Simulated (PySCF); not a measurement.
# WCl⁻ (quintet): the SCF solver's settings

Do solver options change the result for WCl⁻ (quintet), or only the number of cycles?

The runs use PySCF 2.14.0; method and basis as typed in the scripts.

1 further run of the same task is left out (it didn't finish).

## 1. The system as given

WCl⁻ (quintet): 2 atoms, charge -1, spin multiplicity 5.

Bond lengths: W1–Cl2 2.355 Å.

## 2. The run that the others are compared with

input.py

```python
from pyscf import gto, scf, mp

mol = gto.M(
    atom='W 0 0 0; Cl 0 0 2.355',
    basis='jorge-dzp',
    charge=-1,
    spin=4,
    verbose=4,
)
mf = scf.ROHF(mol)
mf.kernel()
mp.MP2(mf, frozen=28).kernel()
mf.dip_moment()
print('orbital energies (hartree):', mf.mo_energy[..., max(0, mol.nelec[1]-3):mol.nelec[0]+3].round(4))
```

Started as:

```console
python input.py
```

Its log is not repeated here.

Base result: E(SCF) = -15736.289470 Eh, 12 cycles, E(MP2) − E(SCF) = -0.42854 Eh.

No relativity is included for the heavy element. The bond length is a typed value, not an optimised one. On these ROHF orbitals the MP2 class gives a UMP2 expression without the singles term, not ROMP2. The dipole of an ion depends on the origin. No search for the lowest state was made; open d or f shells can end in a higher solution. The quintet is typed in the script; nothing here shows that it is the ground state.

## 3. Damping 0.2

Run 1 changes damping: none → 0.2.

input.py, as its differences from that of step 2:

```diff
@@ -10,2 +10,3 @@
 mf = scf.ROHF(mol)
+mf.damp = 0.2
 mf.kernel()
```

Started as:

```console
python input.py
```

Standard output, shortened:

```text
[lines on the frontier levels of each cycle are left out]
PySCF version 2.14.0

[INPUT] verbose = 4
[INPUT] num. atoms = 2
[INPUT] num. electrons = 92
[INPUT] charge = -1
[INPUT] spin (= nelec alpha-beta = 2S) = 4
[INPUT] symmetry False subgroup None
[INPUT] Mole.unit = angstrom
[INPUT] Symbol           X                Y                Z      unit          X                Y                Z       unit  Magmom
[INPUT]  1 W      0.000000000000   0.000000000000   0.000000000000 AA    0.000000000000   0.000000000000   0.000000000000 Bohr   0.0
[INPUT]  2 Cl     0.000000000000   0.000000000000   2.355000000000 AA    0.000000000000   0.000000000000   4.450305023351 Bohr   0.0

nuclear repulsion = 282.677253221809
number of shells = 32
number of NR pGTOs = 189
number of NR cGTOs = 84
basis = jorge-dzp
ecp = {}

******** <class 'pyscf.scf.rohf.ROHF'> ********
method = ROHF
initial guess = minao
damping factor = 0.2
level_shift factor = 0
DIIS = <class 'pyscf.scf.diis.CDIIS'>
diis_start_cycle = 1
diis_space = 8
diis_damp = 0
SCF conv_tol = 1e-09
SCF conv_tol_grad = None
SCF max_cycles = 50
direct_scf = True
direct_scf_tol = 1e-13
num. doubly occ = 44  num. singly occ = 4
Set gradient conv threshold to 3.16228e-05
init E= -15196.2608912056
cycle= 1 E= -15736.1518495695  delta_E= -540  |g|= 1.84  |ddm|= 2.99

cycle= 2 E= -15736.1490939177  delta_E= 0.00276  |g|= 0.611  |ddm|= 2.06
cycle= 3 E= -15736.2413024224  delta_E= -0.0922  |g|= 0.423  |ddm|= 1.75
cycle= 4 E= -15736.2826593107  delta_E= -0.0414  |g|= 0.0524  |ddm|= 0.43
cycle= 5 E= -15736.2865036245  delta_E= -0.00384  |g|= 0.0394  |ddm|= 0.167
cycle= 6 E= -15736.2884130092  delta_E= -0.00191  |g|= 0.021  |ddm|= 0.127
cycle= 7 E= -15736.2893524233  delta_E= -0.000939  |g|= 0.00738  |ddm|= 0.134
cycle= 8 E= -15736.2894667377  delta_E= -0.000114  |g|= 0.00195  |ddm|= 0.0588
cycle= 9 E= -15736.2894699792  delta_E= -3.24e-06  |g|= 0.000339  |ddm|= 0.0091
cycle= 10 E= -15736.2894704286  delta_E= -4.49e-07  |g|= 0.000125  |ddm|= 0.00394
cycle= 11 E= -15736.2894704439  delta_E= -1.53e-08  |g|= 4.71e-05  |ddm|= 0.000747
cycle= 12 E= -15736.2894704447  delta_E= -8.88e-10  |g|= 4.15e-06  |ddm|= 0.000107
Extra cycle  E= -15736.2894704448  delta_E= -2.91e-11  |g|= 2.23e-06  |ddm|= 9.86e-06
converged SCF energy = -15736.2894704448

WARN: RMP2 method does not support ROHF method. ROHF object is converted to UHF object and UMP2 method is called.

******** <class 'pyscf.mp.ump2.UMP2'> ********
nocc = (np.int64(20), np.int64(16)), nmo = (56, 56)
frozen orbitals 28
E(UMP2) = -15736.7180131363  E_corr = -0.428542691537344
E(SCS-UMP2) = -15736.6785816758  E_corr = -0.3891112310503
E_corr(same-spin) = -0.144392306301361
E_corr(oppo-spin) = -0.284150385235983

WARN: System has nonzero charge -1; the dipole moment is origin-dependent.
Location of origin: [0. 0. 0.]

Dipole moment(X, Y, Z, Debye):  0.00000, -0.00000, -2.88016
orbital energies (hartree): [-0.2521 -0.2521  0.0067  0.0992  0.1877  0.1877  0.2214  0.2839  0.2915
  0.2915]
```

It took 5.5 s on 1 thread, shared host.

This run: E(SCF) = -15736.289470 Eh (no change), 12 cycles, E(MP2) − E(SCF) = -0.42854 Eh.


## 4. Convergence threshold 1e-05 hartree

Run 2 changes convergence threshold: default → 1e-05 hartree.

input.py, as its differences from that of step 2:

```diff
@@ -10,2 +10,3 @@
 mf = scf.ROHF(mol)
+mf.conv_tol = 1e-05
 mf.kernel()
```

Started as:

```console
python input.py
```

Standard output, shortened:

```text
[lines on the frontier levels of each cycle are left out]
[... 23 set-up lines left out, the same as in an earlier log ...]
damping factor = 0
[... 5 set-up lines left out, the same as in an earlier log ...]
SCF conv_tol = 1e-05
[... 5 set-up lines left out, the same as in an earlier log ...]
Set gradient conv threshold to 0.00316228
init E= -15196.2608912056
cycle= 1 E= -15736.1518495695  delta_E= -540  |g|= 1.84  |ddm|= 2.99

cycle= 2 E= -15736.1490939177  delta_E= 0.00276  |g|= 0.611  |ddm|= 2.06
cycle= 3 E= -15736.2413024224  delta_E= -0.0922  |g|= 0.423  |ddm|= 1.75
cycle= 4 E= -15736.2826593107  delta_E= -0.0414  |g|= 0.0524  |ddm|= 0.43
cycle= 5 E= -15736.2865036245  delta_E= -0.00384  |g|= 0.0394  |ddm|= 0.167
cycle= 6 E= -15736.2884130092  delta_E= -0.00191  |g|= 0.021  |ddm|= 0.127
cycle= 7 E= -15736.2893524233  delta_E= -0.000939  |g|= 0.00738  |ddm|= 0.134
cycle= 8 E= -15736.2894667377  delta_E= -0.000114  |g|= 0.00195  |ddm|= 0.0588
cycle= 9 E= -15736.2894699792  delta_E= -3.24e-06  |g|= 0.000339  |ddm|= 0.0091
Extra cycle  E= -15736.2894702897  delta_E= -3.11e-07  |g|= 0.000364  |ddm|= 0.00214
converged SCF energy = -15736.2894702897

WARN: RMP2 method does not support ROHF method. ROHF object is converted to UHF object and UMP2 method is called.

******** <class 'pyscf.mp.ump2.UMP2'> ********
nocc = (np.int64(20), np.int64(16)), nmo = (56, 56)
frozen orbitals 28
E(UMP2) = -15736.718033551  E_corr = -0.428563261322944
E(SCS-UMP2) = -15736.678595149  E_corr = -0.389124859238721
E_corr(same-spin) = -0.144405062710169
E_corr(oppo-spin) = -0.284158198612776

WARN: System has nonzero charge -1; the dipole moment is origin-dependent.
Location of origin: [0. 0. 0.]

Dipole moment(X, Y, Z, Debye): -0.00000, -0.00000, -2.88322
orbital energies (hartree): [-0.2521 -0.2521  0.0066  0.0992  0.1875  0.1875  0.2212  0.2839  0.2915
  0.2915]
```

Run time: 5.2 s. Hardware: 1 thread, shared host.

This run: E(SCF) = -15736.289470 Eh (no change), 9 cycles, E(MP2) − E(SCF) = -0.42856 Eh.

## 5. DIIS space 2

Run 3 changes DIIS space: default → 2.

input.py, as its differences from that of step 2:

```diff
@@ -10,2 +10,3 @@
 mf = scf.ROHF(mol)
+mf.diis_space = 2
 mf.kernel()
```

Started as:

```console
python input.py
```

Standard output, shortened:

```text
[lines on the frontier levels of each cycle are left out]
[... 27 set-up lines left out, the same as in an earlier log ...]
diis_space = 2
[... 8 set-up lines left out, the same as in an earlier log ...]
init E= -15196.2608912056
cycle= 1 E= -15736.1518495695  delta_E= -540  |g|= 1.84  |ddm|= 2.99

cycle= 2 E= -15736.1490939177  delta_E= 0.00276  |g|= 0.611  |ddm|= 2.06
cycle= 3 E= -15736.2413024224  delta_E= -0.0922  |g|= 0.423  |ddm|= 1.75
cycle= 4 E= -15736.2826603553  delta_E= -0.0414  |g|= 0.0525  |ddm|= 0.43
cycle= 5 E= -15736.28696497  delta_E= -0.0043  |g|= 0.037  |ddm|= 0.195
cycle= 6 E= -15736.2884398096  delta_E= -0.00147  |g|= 0.0176  |ddm|= 0.119
cycle= 7 E= -15736.2890204744  delta_E= -0.000581  |g|= 0.0146  |ddm|= 0.0687
cycle= 8 E= -15736.2892427128  delta_E= -0.000222  |g|= 0.008  |ddm|= 0.0383
cycle= 9 E= -15736.2894299404  delta_E= -0.000187  |g|= 0.00477  |ddm|= 0.0556
cycle= 10 E= -15736.2894682834  delta_E= -3.83e-05  |g|= 0.0031  |ddm|= 0.0392
cycle= 11 E= -15736.2894681367  delta_E= 1.47e-07  |g|= 0.00105  |ddm|= 0.00932
cycle= 12 E= -15736.2894699219  delta_E= -1.79e-06  |g|= 0.000419  |ddm|= 0.00493
cycle= 13 E= -15736.2894704215  delta_E= -5e-07  |g|= 0.00011  |ddm|= 0.00355
cycle= 14 E= -15736.2894704441  delta_E= -2.27e-08  |g|= 4.42e-05  |ddm|= 0.001
cycle= 15 E= -15736.2894704444  delta_E= -2.73e-10  |g|= 1.04e-05  |ddm|= 0.000209
Extra cycle  E= -15736.2894704447  delta_E= -2.64e-10  |g|= 6.41e-06  |ddm|= 4.35e-05
converged SCF energy = -15736.2894704447

WARN: RMP2 method does not support ROHF method. ROHF object is converted to UHF object and UMP2 method is called.

******** <class 'pyscf.mp.ump2.UMP2'> ********
nocc = (np.int64(20), np.int64(16)), nmo = (56, 56)
frozen orbitals 28
E(UMP2) = -15736.7180137071  E_corr = -0.428543262440411
E(SCS-UMP2) = -15736.6785820813  E_corr = -0.38911163657421
E_corr(same-spin) = -0.144392628870327
E_corr(oppo-spin) = -0.284150633570084

WARN: System has nonzero charge -1; the dipole moment is origin-dependent.
Location of origin: [0. 0. 0.]

Dipole moment(X, Y, Z, Debye): -0.00000, -0.00000, -2.88020
orbital energies (hartree): [-0.2521 -0.2521  0.0067  0.0992  0.1877  0.1877  0.2214  0.2839  0.2915
  0.2915]
```

Run time: 5.6 s. Hardware: 1 thread, shared host.

Result: E(SCF) = -15736.289470 Eh (no change), 15 cycles, E(MP2) − E(SCF) = -0.42854 Eh.

## 6. All runs together

| run | E(SCF) (hartree) | from base (eV) | cycles | after the SCF |
| --- | --- | --- | --- | --- |
| base | -15736.289470 | 0 | 12 | MP2 correlation -11.661 eV, core frozen |
| damping 0.2 | -15736.289470 | 0.0000 | 12 | MP2 correlation -11.661 eV, core frozen |
| convergence threshold 1e-05 hartree | -15736.289470 | 0.0000 | 9 | MP2 correlation -11.662 eV, core frozen |
| DIIS space 2 | -15736.289470 | 0.0000 | 15 | MP2 correlation -11.661 eV, core frozen |

Wall time on 1 thread, shared host, start-up included: base 5.5 s; damping 0.2 5.5 s; convergence threshold 1e-05 hartree 5.2 s; DIIS space 2 5.6 s.

Distance from each run's final energy (log10 hartree) by cycle:

| run | cycle 1 | cycle 2 | cycle 3 | cycle 5 | cycle 8 | cycle 12 |
| --- | --- | --- | --- | --- | --- | --- |
| base | -0.9 | -0.9 | -1.3 | -2.5 | -5.4 | -10.0 |
| damping 0.2 | -0.9 | -0.9 | -1.3 | -2.5 | -5.4 | -10.0 |
| convergence threshold 1e-05 hartree | -0.9 | -0.9 | -1.3 | -2.5 | -5.4 | done |
| DIIS space 2 | -0.9 | -0.9 | -1.3 | -2.6 | -3.6 | -6.3 |

With damping 0.2 or convergence threshold 1e-05 hartree or DIIS space 2 the SCF ends at the base energy. The base needs 12 cycles and the run with DIIS space 2 needs 15. The cycles with damping 0.2 repeat those of the base digit for digit, so the setting never acted.
